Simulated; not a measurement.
# TiSb: the cost of one run

Method: DFT PBE, scalar-relativistic, plane waves, PAW.

4 further runs of the same task are left out: 4 set aside as unsound or not needed.

## 1. Starting point

It takes space group P6_3/mmc (No. 194, hexagonal). The conventional cell has a = 3.159 Å, b = 3.159 Å, c = 5.451 Å, α = 90.00°, β = 90.00°, γ = 120.00°. Hf (site symmetry -6m2) is surrounded by 6 N at 2.28 Å. Around N (site symmetry -3m) lie 6 Hf at 2.28 Å.

Coordinates:

```cif
data_structure
_symmetry_space_group_name_H-M 'P 1'
_symmetry_Int_Tables_number 1
_cell_length_a 3.1594
_cell_length_b 3.1594
_cell_length_c 5.4508
_cell_angle_alpha 90.000
_cell_angle_beta 90.000
_cell_angle_gamma 120.000
_cell_volume 47.12
loop_
_atom_site_label
_atom_site_type_symbol
_atom_site_fract_x
_atom_site_fract_y
_atom_site_fract_z
_atom_site_occupancy
Hf1 Hf 0.66667 0.33333 0.75000 1
Hf2 Hf 0.33333 0.66667 0.25000 1
N1 N 0.00000 0.00000 0.00000 1
N2 N 0.00000 0.00000 0.50000 1
```

It goes back to an entry of the Materials Project, which need not be the stable form.

It is the result of an earlier relaxation at this level (volume 11.78 Å³/atom; gap on the mesh: none (metal)).

## 2. The substitution Hf → Ti, N → Sb

The start of TiSb: fractional positions of relaxed HfN, cell scaled by 1.141, a guess from tabulated radii.

## 3. Probe: one point at the start (TiSb)

input.yaml

```yaml
crystal:
  lattice:
    - [3.6043540938, 0.0, 0.0]
    - [-1.8021770469, 3.1214622094, 0.0]
    - [0.0, 0.0, 6.2185485664]
  atoms:
    - { symbol: Ti, position: [0.6666666667, 0.3333333333, 0.75] }
    - { symbol: Ti, position: [0.3333333333, 0.6666666667, 0.25] }
    - { symbol: Sb, position: [0.0, 0.0, 0.0] }
    - { symbol: Sb, position: [0.0, 0.0, 0.5] }
basis:
  ecutwfc: 420
kpoints:
  mp_grid: { grid: [6, 6, 4] }
hamiltonian:
  xc: pbe
scf:
  occupations: { method: gaussian, width: 0.1 }
output:
  forces: true
  stress: true
  eigenvalues: true
```

Launch:

```
$ dft run input.yaml --threads 1 --pin off --max-ram 2560MiB --backend cpu --events-out ev --progress --plain --runs-dir out
```

Q: Estimate wall time and peak memory on 1 thread of Arm Neoverse V1, shared host.

About 2.9 s, with a peak of 0.34 GiB.
